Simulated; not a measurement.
# Be2Ru, relaxed

Aim: in Be2Ru, a structure type of another compound, with these elements put in, relax cell and atoms at 5 GPa, then read levels, charges and fields where it ends.

Method: DFT, r2SCAN, with U_eff = 2.39 eV on Ru d, spin-orbit coupling, plane waves, PAW.

## (1) The system as given

The structure is cubic, space group Fm-3m (No. 225). The conventional cell has a = 4.700 Å, b = 4.700 Å, c = 4.700 Å, α = 90.00°, β = 90.00°, γ = 90.00°. Be (site symmetry -43m) is surrounded by 4 Ru at 2.04 Å. Around Ru (site symmetry m-3m) lie 8 Be at 2.04 Å.

Structure file:

```cif
data_structure
_symmetry_space_group_name_H-M 'P 1'
_symmetry_Int_Tables_number 1
_cell_length_a 3.3232
_cell_length_b 3.3232
_cell_length_c 3.3232
_cell_angle_alpha 60.000
_cell_angle_beta 60.000
_cell_angle_gamma 60.000
_cell_volume 25.95
loop_
_atom_site_label
_atom_site_type_symbol
_atom_site_fract_x
_atom_site_fract_y
_atom_site_fract_z
_atom_site_occupancy
Be1 Be 0.25000 0.25000 0.25000 1
Be2 Be 0.75000 0.75000 0.75000 1
Ru1 Ru 0.00000 0.00000 0.00000 1
```

The first density is read from a saved solution for the starting cell.

## (2) The relaxation

File input.yaml:

```yaml
crystal:
  lattice:
    - [0.0, 2.349822, 2.349822]
    - [2.349822, 0.0, 2.349822]
    - [2.349822, 2.349822, 0.0]
  atoms:
    - { symbol: Be, position: [0.25, 0.25, 0.25] }
    - { symbol: Be, position: [0.75, 0.75, 0.75] }
    - { symbol: Ru, position: [0.0, 0.0, 0.0], spin: 2, spin_axis: [0.70711, 0.70711, 0.0] }
kpoints:
  mp_grid: { grid: [8, 8, 8], shift: [0, 0, 0] }
magnetization:
  noncollinear: true
  spin_orbit: true
scf:
  occupations: { method: fermi_dirac, width: 0.1108 }
  lower_state_search: "off"
hamiltonian:
  pseudopotentials: { kind: paw_fr }
  xc: r2scan
  hubbard:
    projectors: all-electron-ortho-atomic
    sites: [{ species: Ru, l: d, u_eff: 2.39 }]
basis:
  ecutwfc: 500
  fft_grid_basis: typed
relax:
  max_steps: 40
  cell: { p_target: 5.0 }
output:
  forces: true
  stress: true
  eigenvalues: true
  bader: true
  populations: true
  elf: true
  write_potential: true
  volumetric_format: npy
  dos:
    e_range: [-12, 8]
    de: 0.05
    projected: { site_lists: { Be: [Be], Ru: [Ru] } }
    method: { smearing: { sigma: 0.1, scheme: gaussian } }
checkpoint:
  read: saved_state
```

The run is started by

```
$ dft run input.yaml --threads 2 --pin off --max-ram 2560MiB --backend cpu --events-out ev --progress --plain --runs-dir out
```

The log of the run, shortened:

```text
Warning: RAYON_NUM_THREADS=2 ignored (pool sized by the plan → 2); use --threads N
Be: projections on atomic orbitals take those of the free atom [He] 2s2, of charge +0.00 (hamiltonian.pseudopotentials.projection_atoms); the dataset's partial waves leave at most 2.6e-14 of an orbital's norm unspanned inside its sphere
Ru: projections on atomic orbitals take those of the free atom [Ar 3d10] 4s2 4p6 4d7 5s1, of charge +0.00 (hamiltonian.pseudopotentials.projection_atoms); the dataset's partial waves leave at most 7.7e-8 of an orbital's norm unspanned inside its sphere
[...]
Pseudopotentials: kind: paw_fr
Pseudopotential: Be, paw_fr, valence charge 2, recommended cutoff 500 eV (meta_gga), Be.paw#standard-fr
Pseudopotential: Ru, paw_fr, valence charge 16, recommended cutoff 500 eV (meta_gga), Ru.paw#standard-fr
Functional definition: r2SCAN
[...]
Crystal: 3 atoms, lattice volume = 25.950 Å³
Basis set: ecut = 500 eV, 645 PW (Γ), exchange–correlation on 100×100×100 points (64 copies of the dense FFT grid, shifted against one another)
Bands: 28, of which v1, the nominal top of the filled ones, is band 20 counted from 1 (19 counted from 0)
Symmetry: 4 space group operations + 4 with time reversal
Magnetic group: BNS 71.536 (UNI 634), of the structure as read, at distance tolerance 3.0e-5 Å
k-points: 95 of 512 (time reversal used)
Projection manifold: j_resolved (fully-relativistic pseudo-atomic orbitals)
[...]
Starting moments: Σ|m| = 2 μB on 1 of 3 sites; this step starts from the density that it was given
[...]
SCF iter   1: F=-6066.417287 eV  HF=-6066.416810 eV  |F-HF|=4.78e-4  |Δ(HF+E_count)|=         —  Δρ=3.77e-3  dr2=3.94e-3  dr2_τ=3.06e-4  dr2_m=2.65e-4  ethr=2.87e-5  |M|=1.23e-3 ∫|m|=4.05e-3 μB  |m|>n=0.0e0 m-floor=0.0e0 τ_xc=1.3e-7  β_m=1.00  ⟨swp⟩=1.9  Hψ=21156  notcnv=0
[...]
spin-set hold released at iteration 6 (site moments contracting): the magnetisation degrees of freedom join the quasi-Newton model from the next iteration; the mixer history was flushed
[...]
WARN: the starting moments were not kept: the SCF closed with an absolute magnetisation of 2.2e-5 μB, where they sum to 2 μB in size (1 site). That is at most 0.1 of that sum. Measured as dr2_m measures the in/out step, that magnetisation stands 1.8e-10 eV from none, at or under the [...]
relax step   1: F+E_penalty+E_count = -6066.41997359 eV  Δ(F+E_penalty+E_count) = +0.000e0 eV  max|allowed force component| = 1.141e-7 eV/Å  Δτ_max = 0.0000 Å  P = +72.041 GPa  Ω = 25.950 Å³  (10 SCF iters, dr2 threshold 1.00e-7 eV, accepted)
Crystal: 3 atoms, lattice volume = 29.907 Å³
[...]
Projection manifold: j_resolved (fully-relativistic pseudo-atomic orbitals)
[...]
spin=Noncollinear: Kerker preconditioning applied to the charge; magnetization (m_x, m_y, m_z) channels mix plain (no charge-response kernel on spin).
SCF iter   2: F=-6067.596477 eV  HF=-6067.567083 eV  |F-HF|=2.94e-2  |Δ(HF+E_count)|=   6.07e-1  Δρ=6.80e-3  dr2=1.41e-2  dr2_τ=9.09e-2  dr2_m=5.12e-3  ethr=3.25e-4  |M|=7.90e-2 ∫|m|=8.03e-2 μB  |m|>n=0.0e0 m-floor=0.0e0 τ_xc=2.1e-5  β_m=0.47  ⟨swp⟩=2.1  Hψ=5700  notcnv=0  κ⁻¹=1.0e0(r=1)
```

## (3) The output, continued

The log, continued, shortened:

```text
SCF iter   3: F=-6067.600835 eV  HF=-6067.595168 eV  |F-HF|=5.67e-3  |Δ(HF+E_count)|=   2.81e-2  Δρ=4.98e-3  dr2=7.51e-3  dr2_τ=2.78e-4  dr2_m=2.00e-3  ethr=7.03e-5  |M|=5.15e-2 ∫|m|=5.61e-2 μB  |m|>n=0.0e0 m-floor=0.0e0 τ_xc=1.2e-5  β_m=0.44  ⟨swp⟩=2.0  Hψ=5139  notcnv=0  defer=66  κ⁻¹=1.7e-1(r=2)
[...]
relax step   2: F+E_penalty+E_count = -6067.60203543 eV  Δ(F+E_penalty+E_count) = -1.182e0 eV  max|allowed force component| = 1.462e-8 eV/Å  Δτ_max = 0.0000 Å  P = +28.231 GPa  Ω = 29.907 Å³  energy of the carried Pulay correction = -1.753e-3 eV  (14 SCF iters, dr2 threshold 3.00e-7 eV, accepted)
Crystal: 3 atoms, lattice volume = 32.532 Å³
Basis set: ecut = 500 eV, 869 PW (Γ), exchange–correlation on 100×100×100 points (64 copies of the dense FFT grid, shifted against one another)
Projection manifold: j_resolved (fully-relativistic pseudo-atomic orbitals)
[...]
spin=Noncollinear: Kerker preconditioning applied to the charge; magnetization (m_x, m_y, m_z) channels mix plain (no charge-response kernel on spin).
[...]
SCF iter  14: F=-6067.910308 eV  HF=-6067.910308 eV  |F-HF|=6.84e-10  |Δ(HF+E_count)|=  9.19e-10  Δρ=5.47e-7  dr2=3.90e-11  dr2_τ=1.01e-11  dr2_m=1.70e-11  ethr=1.00e-12  |M|=2.89e-5 ∫|m|=5.00e-5 μB  |m|>n=0.0e0 m-floor=0.0e0 τ_xc=8.6e-12  ⟨swp⟩=4.4  Hψ=13043  notcnv=0
```

(Continued in part 2 of 2.)

Cost: the run behind this (3 atoms in its input) took 7.9 min on 2 threads of Arm Neoverse N1, with a peak memory of 0.8 GiB. The host was shared, and the program was a development build.
